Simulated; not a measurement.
# Ir: one candidate structure

Where does Ir go from the start given, Bi type (C2/m, No. 12)?

Program: an electronic-structure code. Level of theory: DFT PBE, scalar-relativistic, plane waves, PAW. These are calculated values, not measurements.

3 further runs of the same task are left out: 3 set aside as unsound or not needed.

### 1 The system as given

It takes space group C2/m (No. 12, monoclinic). The conventional cell has a = 5.151 Å, b = 4.717 Å, c = 2.547 Å, α = 90.00°, β = 110.41°, γ = 90.00°. Ir (site symmetry m) has 6 Ir at 2.44 to 2.56 Å as nearest neighbours.

As a file:

```cif
data_structure
_symmetry_space_group_name_H-M 'P 1'
_symmetry_Int_Tables_number 1
_cell_length_a 3.4922
_cell_length_b 3.4922
_cell_length_c 2.5475
_cell_angle_alpha 104.904
_cell_angle_beta 104.904
_cell_angle_gamma 84.968
_cell_volume 29.00
loop_
_atom_site_label
_atom_site_type_symbol
_atom_site_fract_x
_atom_site_fract_y
_atom_site_fract_z
_atom_site_occupancy
Ir1 Ir 0.25180 0.25180 0.14900 1
Ir2 Ir 0.74820 0.74820 0.85100 1
```

### 2 Probe: one point at the start

The input, input.yaml:

```yaml
crystal:
  lattice:
    - [2.5753683939, -2.3585492197, 0.0]
    - [2.5753683939, 2.3585492197, 0.0]
    - [-0.8884738433, 0.0, 2.387504244]
  atoms:
    - { symbol: Ir, position: [0.2518, 0.2518, 0.149] }
    - { symbol: Ir, position: [0.7482, 0.7482, 0.851] }
basis:
  ecutwfc: 420
kpoints:
  mp_grid: { grid: [6, 6, 8] }
hamiltonian:
  xc: pbe
scf:
  occupations: { method: gaussian, width: 0.1 }
  lower_state_search: "off"
output:
  forces: true
  stress: true
  eigenvalues: true
```

What it wrote:

```text
[... 28 lines left out ...]
SCF 1 converged in 6 iterations: F = -23869.027843 eV  dr2 = 6.49e-9
SCF converged after 6 iterations
Free energy (F): -23869.027843 eV
Harris-Foulkes:  -23869.027843 eV  (|F-HF|=2.29e-10)
Internal energy: -23869.021010 eV  (E = F + TS)
E sigma→0 (E₀):  -23869.024427 eV
Entropy (-TS):   -0.006833 eV (-3.416 meV/atom)
Fermi energy:    24.837868 eV
--- Per-component energies (eV) ---
  E_band       = -189.119273
  E_kinetic    = 1252.019111
  E_local      = -2288.417059  (includes V_loc(G=0)·N_el)
  E_nonlocal   = 148.266956
  E_hartree    = 883.381159
  E_xc         = -537.285417
  E_vxc        = -602.014060  (∫ρ·V_xc dr)
  E_paw        = -18448.252282  (= ΣΔE_a)
  E_vpaw       = -465.736962  (= ΣTr[D̂ρ^β])
  E_aug_tail   = 0.000128  (compensation charges beyond the density's cutoff)
  E_ewald      = -4878.733607
  E_smearing   = -0.006833  (= −TS)
  E_closure    = -0.000000  (closes the sum)
  Σ components = -23869.027843   (vs F -23869.027843, Δ=0.00e0)
--- Forces (eV/Å), atoms counted from 1 ---
  atom   1  Ir     0.61492498     0.00000000     0.77639506
  atom   2  Ir    -0.61492498    -0.00000000    -0.77639506
  max |Σ_I F_I| component: 1.11e-16 eV/Å
--- Stress (GPa, compression-positive) ---
       28.399040      -0.000000       1.913212
       -0.000000      31.014840       0.000000
        1.913213       0.000000      48.731305
  P = ⅓ Tr σ = 36.0484 GPa (360.484 kbar)
--- Band table (eV; the first three rows and the last of 89) ---
  k-point 0: bands = ["-67.7256", "-67.5705", "-25.0702", "-24.9258", "-24.2342", "-24.2024", "-24.1683", "-24.0623", "14.2658", "17.2571", "18.3642", "18.5158", "19.6527", "23.4369", "23.8831", "24.5802", "24.7313", "26.3807", "28.0487", "30.0604", "30.1634"]
  k-point 1: bands = ["-67.7142", "-67.5666", "-25.0516", "-24.8872", "-24.3612", "-24.3168", "-24.1654", "-24.0779", "14.8645", "17.5353", "18.5606", "19.1287", "20.2439", "22.4182", "22.9632", "23.9789", "24.1018", "26.2055", "27.6402", "31.6080", "31.6082"]
  k-point 2: bands = ["-67.6859", "-67.5580", "-25.0055", "-24.8068", "-24.6437", "-24.5737", "-24.1591", "-24.1339", "16.3602", "18.2314", "18.9881", "20.1700", "20.8367", "21.5443", "22.4072", "22.9737", "23.1396", "25.6022", "27.0462", "32.7231", "34.2835"]
  k-point 88: bands = ["-67.6170", "-67.5733", "-25.0308", "-25.0222", "-24.9833", "-24.6175", "-24.2099", "-24.1324", "17.9300", "18.0473", "19.7118", "19.9563", "21.4306", "22.6415", "22.8735", "24.0473", "24.7308", "25.6315", "29.0935", "32.2992", "32.6298"]
```

Run time: 2.5 s. Hardware: 1 thread of an x86-64 CPU, shared host; peak memory 0.37 GiB.

The probe gives pressure 36.0 GPa, largest force 0.99 eV/Å, gap on this mesh none (metal). With stress or forces this large, a rough relaxation on a coarse mesh goes ahead of the careful one.

### 3 Rough relaxation on the coarse mesh

Changes to input.yaml since step 2:

```diff
@@ -21 +21,6 @@
   eigenvalues: true
+relax:
+  adjacent_minimum: "off"
+  f_tol: 0.04
+  max_steps: 70
+  cell: { stress_tol: 0.4 }
```

What it wrote:

```text
Warning: RAYON_NUM_THREADS=1 ignored (pool sized by the plan → 1); use --threads N
Engine: dft, x86_64-unknown-linux-gnu
Pseudopotentials: kind: paw
Pseudopotential: Ir, paw, valence charge 17, recommended cutoff 420 eV (normal), Ir.paw
Functional definition: PBE
  parameter kappa = 0.804
  parameter beta = 0.06672455060314922
  exchange = pbe_x(kappa = kappa, mu = beta*pi^2/3)
  correlation = pbe_c(beta = beta)
Crystal: 2 atoms, lattice volume = 29.004 Å³
Basis set: ecut = 420 eV, 563 PW (Γ), exchange–correlation on 48×48×36 points (8 copies of the dense FFT grid, shifted against one another)
Bands: 21, of which v1, the nominal top of the filled ones, is band 17 counted from 1 (16 counted from 0)
Symmetry: 4 space group operations
Space group: C2/m (ITA 12), of the structure as read, at distance tolerance 3.1e-5 Å
k-points: 89 of 288
Non-local potential: Ir, projectors of the file, l = 0: 3, l = 1: 2, l = 2: 2, l = 3: 1
PAW form: soft (Blöchl's): semilocal exchange-correlation on the pseudo side does not see the compensation charge
PAW one-centre angular grid: Ir, 590 points (default); XC on 64 Gauss nodes
Initial density: superposition of atomic densities (neutral atoms: chi_scale 0, normalization atom), corrected by the library's trained network
Initial wavefunctions: pseudopotential atomic-orbital guess
Functional: x = pbe(κ = 0.804, μ = 0.2195149727645171), c = pbe(β = 0.06672455060314922)
SCF iter   1: F=—  HF=-23869.030977 eV  |F-HF|=—  |Δ(HF+E_count)|=         —  Δρ=1.09e-2  dr2=1.65e-2  ethr=1.77e-3  ⟨swp⟩=4.6  Hψ=7183  notcnv=0
preconditioner: auto → Kerker (q_TF=auto, 2.802 Å⁻¹)  [metal: Δε(μ)=0.026 eV  Ē_g=7.909 eV  σ=0.100 eV  W_gap=0.15  n_scr=10 (ndim 8)  ℏωp=29.3 eV  f_vac=0.000  D(μ)=1.38/eV (n_scr^D=14)]
SCF iter   2: F=—  HF=-23869.028874 eV  |F-HF|=—  |Δ(HF+E_count)|=   2.10e-3  Δρ=5.85e-3  dr2=5.11e-3  ethr=4.86e-5  ⟨swp⟩=1.7  Hψ=3088  notcnv=0
SCF iter   3: F=—  HF=-23869.027873 eV  |F-HF|=—  |Δ(HF+E_count)|=   1.00e-3  Δρ=8.27e-4  dr2=1.14e-4  ethr=1.50e-5  ⟨swp⟩=2.4  Hψ=2945  notcnv=0
SCF iter   4: F=—  HF=-23869.027862 eV  |F-HF|=—  |Δ(HF+E_count)|=   1.14e-5  Δρ=1.38e-4  dr2=4.42e-6  ethr=3.35e-7  ⟨swp⟩=2.3  Hψ=2802  notcnv=0
SCF iter   5: F=—  HF=-23869.027843 eV  |F-HF|=—  |Δ(HF+E_count)|=   1.90e-5  Δρ=3.39e-5  dr2=1.87e-7  ethr=1.30e-8  ⟨swp⟩=2.2  Hψ=2687  notcnv=0
SCF iter   6: F=-23869.027843 eV  HF=-23869.027843 eV  |F-HF|=2.44e-10  |Δ(HF+E_count)|=   3.88e-8  Δρ=6.21e-6  dr2=6.49e-9  ethr=2.94e-10  ⟨swp⟩=5.0  Hψ=7080  notcnv=0
SCF 1 converged in 6 iterations: F = -23869.027843 eV  dr2 = 6.49e-9
relax step   1: F+E_penalty+E_count = -23869.02784316 eV  Δ(F+E_penalty+E_count) = +0.000e0 eV  max|allowed force component| = 7.764e-1 eV/Å  Δτ_max = 0.0000 Å  P = +36.048 GPa  Ω = 29.004 Å³  (6 SCF iters, dr2 threshold 1.00e-7 eV, accepted)
Crystal: 2 atoms, lattice volume = 31.910 Å³
Basis set: ecut = 420 eV, 627 PW (Γ), exchange–correlation on 48×48×36 points (8 copies of the dense FFT grid, shifted against one another)
Initial density: handed on by an earlier stage of this run
Initial wavefunctions: those handed on with the density
iter 1 solved again at ethr=1.34e-5 eV; its pass at ethr=3.10e-3 eV (dr2=4.55e-3 eV) is discarded
SCF iter   1: F=—  HF=-23869.395773 eV  |F-HF|=—  |Δ(HF+E_count)|=         —  Δρ=5.86e-3  dr2=4.70e-3  ethr=1.34e-5  ⟨swp⟩=2.1  Hψ=10407  notcnv=0
preconditioner: auto → Kerker (q_TF=auto, 2.757 Å⁻¹)  [metal: Δε(μ)=0.018 eV  Ē_g=7.029 eV  σ=0.100 eV  W_gap=0.10  n_scr=14 (ndim 8)  ℏωp=27.9 eV  f_vac=0.000  D(μ)=1.88/eV (n_scr^D=16)]
SCF iter   2: F=—  HF=-23869.396308 eV  |F-HF|=—  |Δ(HF+E_count)|=   5.34e-4  Δρ=3.42e-3  dr2=1.78e-3  ethr=1.34e-5  ⟨swp⟩=1.0  Hψ=1869  notcnv=0
SCF iter   3: F=—  HF=-23869.396497 eV  |F-HF|=—  |Δ(HF+E_count)|=   1.89e-4  Δρ=3.85e-4  dr2=3.38e-5  ethr=5.25e-6  ⟨swp⟩=2.2  Hψ=2472  notcnv=0
SCF iter   4: F=—  HF=-23869.396477 eV  |F-HF|=—  |Δ(HF+E_count)|=   2.03e-5  Δρ=6.67e-5  dr2=1.16e-6  ethr=9.95e-8  ⟨swp⟩=2.4  Hψ=2763  notcnv=0
iter 5 did not close the SCF: its close was put off for the readings that it lacked (scf_convergence_deferred on its scf_iter line)
SCF iter   5: F=-23869.396477 eV  HF=-23869.396477 eV  |F-HF|=5.45e-9  |Δ(HF+E_count)|=   6.16e-8  Δρ=1.63e-5  dr2=7.35e-8  ethr=3.41e-9  ⟨swp⟩=2.1  Hψ=2696  notcnv=0
SCF iter   6: F=-23869.396477 eV  HF=-23869.396477 eV  |F-HF|=2.18e-10  |Δ(HF+E_count)|=   5.06e-9  Δρ=2.41e-6  dr2=1.17e-9  ethr=2.16e-10  ⟨swp⟩=2.0  Hψ=5904  notcnv=0
SCF 2 converged in 6 iterations: F = -23869.396477 eV  dr2 = 1.17e-9
relax step   2: F+E_penalty+E_count = -23869.39647678 eV  Δ(F+E_penalty+E_count) = -3.686e-1 eV  max|allowed force component| = 2.701e-1 eV/Å  Δτ_max = 0.0267 Å  P = -0.291 GPa  Ω = 31.910 Å³  energy of the carried Pulay correction = -1.593e-3 eV  (6 SCF iters, dr2 threshold 2.00e-7 eV, accepted)
Crystal: 2 atoms, lattice volume = 31.495 Å³
Basis set: ecut = 420 eV, 617 PW (Γ), exchange–correlation on 48×48×36 points (8 copies of the dense FFT grid, shifted against one another)
iter 1 solved again at ethr=3.78e-5 eV; its pass at ethr=3.10e-3 eV (dr2=1.29e-2 eV) is discarded
SCF iter   1: F=—  HF=-23869.507717 eV  |F-HF|=—  |Δ(HF+E_count)|=         —  Δρ=9.59e-3  dr2=1.28e-2  ethr=3.78e-5  ⟨swp⟩=1.1  Hψ=11000  notcnv=0
preconditioner: auto → Kerker (q_TF=auto, 2.763 Å⁻¹)  [metal: Δε(μ)=0.018 eV  Ē_g=7.123 eV  σ=0.100 eV  W_gap=0.10  n_scr=10 (ndim 8)  ℏωp=28.1 eV  f_vac=0.000  D(μ)=1.73/eV (n_scr^D=16)]
SCF iter   2: F=—  HF=-23869.506703 eV  |F-HF|=—  |Δ(HF+E_count)|=   1.01e-3  Δρ=5.48e-3  dr2=4.60e-3  ethr=3.77e-5  ⟨swp⟩=1.0  Hψ=1869  notcnv=0
SCF iter   3: F=—  HF=-23869.506156 eV  |F-HF|=—  |Δ(HF+E_count)|=   5.47e-4  Δρ=5.37e-4  dr2=5.86e-5  ethr=1.35e-5  ⟨swp⟩=2.0  Hψ=2549  notcnv=0
SCF iter   4: F=—  HF=-23869.506140 eV  |F-HF|=—  |Δ(HF+E_count)|=   1.59e-5  Δρ=9.25e-5  dr2=1.55e-6  ethr=1.72e-7  ⟨swp⟩=2.0  Hψ=2610  notcnv=0
iter 5 did not close the SCF: its close was put off for the readings that it lacked (scf_convergence_deferred on its scf_iter line)
SCF iter   5: F=-23869.506140 eV  HF=-23869.506140 eV  |F-HF|=1.34e-8  |Δ(HF+E_count)|=   1.90e-7  Δρ=1.99e-5  dr2=1.18e-7  ethr=4.57e-9  ⟨swp⟩=2.2  Hψ=2589  notcnv=0
SCF iter   6: F=-23869.506140 eV  HF=-23869.506140 eV  |F-HF|=4.37e-11  |Δ(HF+E_count)|=   2.33e-9  Δρ=3.84e-6  dr2=3.49e-9  ethr=3.46e-10  ⟨swp⟩=2.2  Hψ=6167  notcnv=0
SCF 3 converged in 6 iterations: F = -23869.506140 eV  dr2 = 3.49e-9
relax step   3: F+E_penalty+E_count = -23869.50614015 eV  Δ(F+E_penalty+E_count) = -1.097e-1 eV  max|allowed force component| = 5.934e-1 eV/Å  Δτ_max = 0.0463 Å  P = -0.690 GPa  Ω = 31.495 Å³  energy of the carried Pulay correction = -1.375e-3 eV  (6 SCF iters, dr2 threshold 2.00e-7 eV, accepted)
[... from here on, the SCF cycles and remarks between the steps are left out ...]
relax step   4: F+E_penalty+E_count = -23869.62441221 eV  Δ(F+E_penalty+E_count) = -1.183e-1 eV  max|allowed force component| = 5.493e-1 eV/Å  Δτ_max = 0.0326 Å  P = +0.507 GPa  Ω = 31.026 Å³  energy of the carried Pulay correction = -1.125e-3 eV  (6 SCF iters, dr2 threshold 2.00e-7 eV, accepted)
relax step   5: F+E_penalty+E_count = -23869.71153426 eV  Δ(F+E_penalty+E_count) = -8.712e-2 eV  max|allowed force component| = 9.525e-1 eV/Å  Δτ_max = 0.0398 Å  P = +1.958 GPa  Ω = 30.501 Å³  energy of the carried Pulay correction = -8.402e-4 eV  (6 SCF iters, dr2 threshold 2.00e-7 eV, accepted)
relax step   6: F+E_penalty+E_count = -23869.79187483 eV  Δ(F+E_penalty+E_count) = -8.034e-2 eV  max|allowed force component| = 1.048e0 eV/Å  Δτ_max = 0.1138 Å  P = -6.876 GPa  Ω = 30.702 Å³  energy of the carried Pulay correction = -9.495e-4 eV  (6 SCF iters, dr2 threshold 2.00e-7 eV, accepted)
relax step   7: F+E_penalty+E_count = -23869.79554291 eV  Δ(F+E_penalty+E_count) = -3.668e-3 eV  max|allowed force component| = 2.004e-1 eV/Å  Δτ_max = 0.0335 Å  P = -5.490 GPa  Ω = 30.944 Å³  energy of the carried Pulay correction = -1.081e-3 eV  (6 SCF iters, dr2 threshold 2.00e-7 eV, accepted)
relax step   8: F+E_penalty+E_count = -23869.89426507 eV  Δ(F+E_penalty+E_count) = -9.872e-2 eV  max|allowed force component| = 2.343e-1 eV/Å  Δτ_max = 0.0491 Å  P = +4.116 GPa  Ω = 29.575 Å³  energy of the carried Pulay correction = -3.258e-4 eV  (6 SCF iters, dr2 threshold 2.00e-7 eV, accepted)
relax step   9: F+E_penalty+E_count = -23869.92618127 eV  Δ(F+E_penalty+E_count) = -3.192e-2 eV  max|allowed force component| = 3.683e-2 eV/Å  Δτ_max = 0.0773 Å  P = -1.799 GPa  Ω = 29.783 Å³  energy of the carried Pulay correction = -4.427e-4 eV  (6 SCF iters, dr2 threshold 2.00e-7 eV, accepted)
relax step  10: F+E_penalty+E_count = -23869.92790938 eV  Δ(F+E_penalty+E_count) = -1.728e-3 eV  max|allowed force component| = 5.599e-3 eV/Å  Δτ_max = 0.0032 Å  P = -0.087 GPa  Ω = 29.672 Å³  energy of the carried Pulay correction = -3.803e-4 eV  (6 SCF iters, dr2 threshold 2.00e-7 eV, accepted)
relax step  11: F+E_penalty+E_count = -23869.98157107 eV  Δ(F+E_penalty+E_count) = -5.366e-2 eV  max|allowed force component| = 5.433e-3 eV/Å  Δτ_max = 0.0000 Å  P = +2.897 GPa  Ω = 29.672 Å³  stress off target by 8.14e0 GPa  SCF on the basis re-selected at this cell (its energy is not comparable with the rows above)  (6 SCF iters)
relax step  12: F+E_penalty+E_count = -23869.99094346 eV  Δ(F+E_penalty+E_count) = -9.372e-3 eV  max|allowed force component| = 1.827e-3 eV/Å  Δτ_max = 0.0007 Å  P = +0.373 GPa  Ω = 29.868 Å³  energy of the carried Pulay correction = -1.319e-4 eV  (6 SCF iters, dr2 threshold 2.00e-7 eV, accepted)
relax step  13: F+E_penalty+E_count = -23869.99107096 eV  Δ(F+E_penalty+E_count) = -1.275e-4 eV  max|allowed force component| = 2.297e-2 eV/Å  Δτ_max = 0.0026 Å  P = +0.442 GPa  Ω = 29.857 Å³  energy of the carried Pulay correction = -1.307e-4 eV  (6 SCF iters, dr2 threshold 2.00e-7 eV, accepted)
relax step  14: F+E_penalty+E_count = -23869.99126672 eV  Δ(F+E_penalty+E_count) = -1.958e-4 eV  max|allowed force component| = 3.109e-4 eV/Å  Δτ_max = 0.0027 Å  P = -0.027 GPa  Ω = 29.904 Å³  energy of the carried Pulay correction = -1.533e-4 eV  (6 SCF iters, dr2 threshold 2.00e-7 eV, accepted)
iter 1 solved again at ethr=1.22e-8 eV; its pass at ethr=3.10e-3 eV (dr2=4.15e-6 eV) is discarded
SCF iter   1: F=—  HF=-23869.991366 eV  |F-HF|=—  |Δ(HF+E_count)|=         —  Δρ=1.37e-4  dr2=2.02e-7  ethr=1.22e-8  ⟨swp⟩=3.2  Hψ=12474  notcnv=0
SCF iter   2: F=—  HF=-23869.991386 eV  |F-HF|=—  |Δ(HF+E_count)|=   2.05e-5  Δρ=6.97e-5  dr2=5.01e-8  ethr=5.95e-10  ⟨swp⟩=1.0  Hψ=1870  notcnv=0
iter 3 did not close the SCF: its close was put off for the readings that it lacked (scf_convergence_deferred on its scf_iter line)
SCF iter   3: F=-23869.991389 eV  HF=-23869.991389 eV  |F-HF|=1.33e-9  |Δ(HF+E_count)|=   2.46e-6  Δρ=2.29e-6  dr2=3.42e-10  ethr=1.47e-10  ⟨swp⟩=2.1  Hψ=3389  notcnv=0
iter 4 did not close the SCF: its close was put off for the readings that it lacked (scf_convergence_deferred on its scf_iter line)
SCF iter   4: F=-23869.991389 eV  HF=-23869.991389 eV  |F-HF|=1.82e-11  |Δ(HF+E_count)|=   1.39e-9  Δρ=2.48e-7  dr2=4.92e-12  ethr=1.00e-12  ⟨swp⟩=2.8  Hψ=3156  notcnv=0
iter 5 did not close the SCF: its close was put off for the readings that it lacked (scf_convergence_deferred on its scf_iter line)
SCF iter   5: F=-23869.991389 eV  HF=-23869.991389 eV  |F-HF|=1.46e-11  |Δ(HF+E_count)|=    0.00e0  Δρ=4.19e-8  dr2=1.96e-13  ethr=1.00e-12  ⟨swp⟩=1.0  Hψ=1869  notcnv=0
iter 6 did not close the SCF: its close was put off for the readings that it lacked (scf_convergence_deferred on its scf_iter line)
SCF iter   6: F=-23869.991389 eV  HF=-23869.991389 eV  |F-HF|=1.09e-11  |Δ(HF+E_count)|=    0.00e0  Δρ=6.27e-9  dr2=7.90e-15  ethr=1.00e-12  ⟨swp⟩=1.0  Hψ=1869  notcnv=0
SCF iter   7: F=-23869.991389 eV  HF=-23869.991389 eV  |F-HF|=0.00e0  |Δ(HF+E_count)|=    0.00e0  Δρ=1.04e-9  dr2=1.70e-16  ethr=1.00e-12  ⟨swp⟩=1.0  Hψ=4094  notcnv=0
SCF 15 converged in 7 iterations: F = -23869.991389 eV  dr2 = 1.70e-16
relax step  15: F+E_penalty+E_count = -23869.99138880 eV  Δ(F+E_penalty+E_count) = -1.221e-4 eV  max|allowed force component| = 3.101e-4 eV/Å  Δτ_max = 0.0000 Å  P = -0.042 GPa  Ω = 29.904 Å³  stress off target by 7.99e-2 GPa  SCF on the basis re-selected at this cell (its energy is not comparable with the rows above)  (7 SCF iters)
basis re-selected at this cell: Δ(F+E_penalty+E_count) = -1.221e-4 eV, ΔP = -0.015 GPa vs the last step (what re-selecting the basis moved, of the pressure what is left beyond the Pulay correction that the steps carried, after the strain that the cell walked since its last selection, with what the two solves' SCF thresholds leave and, on support functions, any second-order correction that the steps lacked; it is no measure of the basis error at this ecutwfc). This SCF's stress stands 7.99e-2 GPa from its target on what of the cell is left free (relax.cell.stress_tol is 4.00e-1 GPa) and its largest allowed force component is 3.10e-4 eV/Å (relax.f_tol is 4.00e-2 eV/Å): within both
SCF converged after 7 iterations
Free energy (F): -23869.991389 eV
Harris-Foulkes:  -23869.991389 eV  (|F-HF|=0.00e0)
Internal energy: -23869.981691 eV  (E = F + TS)
E sigma→0 (E₀):  -23869.986540 eV
Entropy (-TS):   -0.009698 eV (-4.849 meV/atom)
Fermi energy:    23.748083 eV
--- Per-component energies (eV) ---
  E_band       = -214.546695
  E_kinetic    = 1244.729656
  E_local      = -2278.937473  (includes V_loc(G=0)·N_el)
  E_nonlocal   = 146.009266
  E_hartree    = 868.333905
  E_xc         = -535.075902
  E_vxc        = -599.016556  (∫ρ·V_xc dr)
  E_paw        = -18446.975165  (= ΣΔE_a)
  E_vpaw       = -463.999511  (= ΣTr[D̂ρ^β])
  E_aug_tail   = 0.000113  (compensation charges beyond the density's cutoff)
  E_ewald      = -4868.066092
  E_smearing   = -0.009698  (= −TS)
  E_closure    = -0.000000  (closes the sum)
  Σ components = -23869.991389   (vs F -23869.991389, Δ=0.00e0)
--- Forces (eV/Å), atoms counted from 1 ---
  atom   1  Ir    -0.00003092    -0.00000000    -0.00031014
  atom   2  Ir     0.00003092     0.00000000     0.00031014
  max |Σ_I F_I| component: 5.42e-20 eV/Å
--- Stress (GPa, compression-positive) ---
       -0.064786      -0.000000      -0.027615
       -0.000000      -0.030122      -0.000000
       -0.027615      -0.000000      -0.029641
  P = ⅓ Tr σ = -0.0415 GPa (-0.415 kbar)
--- Band table (eV; the first three rows and the last of 89) ---
  k-point 0: bands = ["-68.5635", "-68.4772", "-25.5517", "-25.5514", "-25.4796", "-25.2079", "-25.0305", "-25.0304", "13.5399", "16.7980", "17.1279", "19.1048", "20.9313", "21.6407", "21.6419", "24.4619", "25.1509", "25.1519", "25.8469", "29.4207", "29.4208"]
  k-point 1: bands = ["-68.5562", "-68.4764", "-25.5425", "-25.5253", "-25.5251", "-25.2930", "-25.0434", "-25.0433", "14.0297", "17.3209", "17.3637", "19.3155", "21.3000", "21.3011", "21.4057", "23.8722", "23.8728", "24.1565", "25.5323", "31.1680", "31.1685"]
  k-point 2: bands = ["-68.5370", "-68.4759", "-25.6882", "-25.4999", "-25.4530", "-25.4527", "-25.0833", "-25.0833", "15.3519", "18.0537", "18.5678", "19.9312", "20.5959", "20.5967", "22.0514", "22.0517", "22.8245", "23.2778", "24.6666", "31.0281", "34.3733"]
  k-point 88: bands = ["-68.4907", "-68.4907", "-25.8303", "-25.8303", "-25.2810", "-25.2809", "-25.2809", "-25.2808", "18.8007", "18.8008", "18.8009", "18.8009", "20.0851", "20.0851", "23.3954", "23.3954", "24.0168", "24.0168", "30.8815", "30.8815", "32.7686"]
--- Relaxed structure (13 steps of the walk, 13 accepted, 2 SCFs on fresh bases) ---
  F+E_penalty+E_count = -23869.99138880 eV   max|allowed force component| = 3.101e-4 eV/Å   (the final SCF, on the basis selected at the relaxed cell)
  cell:  # Å, volume = 29.9037 Å³
    - [2.3333894384663862, -2.365839510652085, 0.3916532409991845]
    - [2.3333894384663862, 2.365839510652085, 0.3916532409991845]
    - [-0.44191025639034937, -2.536920051189166e-32, 2.6342869621581184]
  atoms:
    - { symbol: Ir, position: [0.250005701977077, 0.250005701977077, 0.25000712727747487] }
    - { symbol: Ir, position: [0.7499942980229228, 0.7499942980229228, 0.7499928727225251] }
```

Run time: 39 s. Hardware: 1 thread of an x86-64 CPU, shared host; peak memory 0.39 GiB.

Relaxation path:

| step | energy from step 1 (eV/cell) | largest force component (eV/Å) | pressure (GPa) | volume (Å³) |
| --- | --- | --- | --- | --- |
| 1 | 0.0000 | 0.7764 | 36.05 | 29.00 |
| 2 | -0.3686 | 0.2701 | -0.29 | 31.91 |
| 3 | -0.4783 | 0.5934 | -0.69 | 31.49 |
| 4 | -0.5966 | 0.5493 | 0.51 | 31.03 |
| 5 | -0.6837 | 0.9525 | 1.96 | 30.50 |
| 6 | -0.7640 | 1.0484 | -6.88 | 30.70 |
| 7 | -0.7677 | 0.2004 | -5.49 | 30.94 |
| 8 | -0.8664 | 0.2343 | 4.12 | 29.58 |
| 9 | -0.8983 | 0.0368 | -1.80 | 29.78 |
| 10 | -0.9001 | 0.0056 | -0.09 | 29.67 |
| 11 | -0.9537 | 0.0054 | 2.90 | 29.67 |
| 12 | -0.9631 | 0.0018 | 0.37 | 29.87 |
| 13 | -0.9632 | 0.0230 | 0.44 | 29.86 |
| 14 | -0.9634 | 0.0003 | -0.03 | 29.90 |
| 15 | -0.9635 | 0.0003 | -0.04 | 29.90 |

Step 1 is the start. Steps 11, 15 each repeat the geometry before them on a plane-wave basis chosen anew, so the energy can jump there without any move.

Lengths and angles in the start's conventional setting:

|  | before | after | change |
| --- | --- | --- | --- |
| a (Å) | 5.151 | 4.732 | -8.1 % |
| b (Å) | 4.717 | 4.732 | +0.3 % |
| c (Å) | 2.547 | 2.671 | +4.9 % |
| β (°) | 110.41 | 89.99 | -18.5 % |
| volume (Å³/atom) | 14.50 | 14.95 | +3.1 % |
| shortest distance (Å) | 2.435 | 2.671 | +9.7 % |
| space group (0.01 Å) | C2/m | I4/mmm | changed |

(Part 1 of 2 ends here.)
